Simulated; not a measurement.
# GeNH3 (singlet): trial inputs and their diagnosis

2 inputs are run for GeNH3 (singlet) as typed; the log has to tell whether the result can be used and what must change.

Method: the settings change from run to run; program: unnamed code, Gaussian basis.

## Step 1: What is computed

The geometry is a PBE0/def2-TZVP stationary point (not a proven minimum) of the parent state, kept for this charge and spin. No spin-orbit coupling is included. The filled d shell of Ge counts as core when cores are frozen.

5 atoms, charge 0, spin multiplicity 1.

Atoms are counted from 1 here; the program's logs count them from 0.

Bond lengths: Ge1–N2 1.848 Å, Ge1–H3 1.560 Å, N2–H4 1.011 Å, N2–H5 1.011 Å. Angles: N2–Ge1–H3 112.8°, Ge1–N2–H4 116.0°, Ge1–N2–H5 116.0°, H4–N2–H5 109.5°.

## Step 2: Attempt 1

File in.yaml:

```yaml
crystal:
  periodic: [false, false, false]
  atoms:
    - {symbol: Ge, position_ang: [0.000000, 0.044402, 0.330415]}
    - {symbol: N, position_ang: [0.000000, -0.159538, -1.505832]}
    - {symbol: H, position_ang: [0.000001, -1.318371, 1.090661]}
    - {symbol: H, position_ang: [0.825986, 0.167726, -1.988690]}
    - {symbol: H, position_ang: [-0.825986, 0.167724, -1.988690]}
basis:
  gaussian: {orbitals: cc-pVDZ}
correlation: {method: fic_mrcisd_q, electrons: valence, active_space: {window: {electrons: 2, orbitals: 2}, places: [1, 2]}}
```

The run is started by

```
$ dft run in.yaml --threads 1 --pin off --events-out ev --progress --plain --max-ram 2393MiB
```

Output:

```text
Error: invalid value for `correlation.active_space`: name one of window, places and ras
```

Run time: 0.03 s. Hardware: 1 thread of Arm Neoverse V1, shared host.

What is wrong: The run was refused. The active space is defined twice. Cure: keep one definition.

## Step 3: Attempt 2

File in.yaml:

```yaml
crystal:
  periodic: [false, false, false]
  atoms:
    - {symbol: Ge, position_ang: [0.000000, 0.044402, 0.330415]}
    - {symbol: N, position_ang: [0.000000, -0.159538, -1.505832]}
    - {symbol: H, position_ang: [0.000001, -1.318371, 1.090661]}
    - {symbol: H, position_ang: [0.825986, 0.167726, -1.988690]}
    - {symbol: H, position_ang: [-0.825986, 0.167724, -1.988690]}
basis:
  gaussian: {orbitals: "6-31G*"}
magnetization: {spin_polarized: false}
correlation: {method: fic_mrcisd_q, electrons: all}
accuracy: high
```

Launched as before.

Output:

```text
Error: this correlation method needs an active space: name one as the reference
```

Run time: 0.03 s. Hardware: 1 thread of Arm Neoverse V1, shared host.

**Diagnosis.** The run was refused. This method needs an active space and has none. To mend it, add an active_space block.

## Step 4: Summary

| attempt | level | ended | cause | time |
| --- | --- | --- | --- | --- |
| 1 | MRCISD+Q(2,2)/cc-pVDZ | refused | the active space is defined twice | 0.03 s |
| 2 | 'fic_mrcisd_q'/6-31G* | refused | this method needs an active space and has none | 0.03 s |

2 refused.
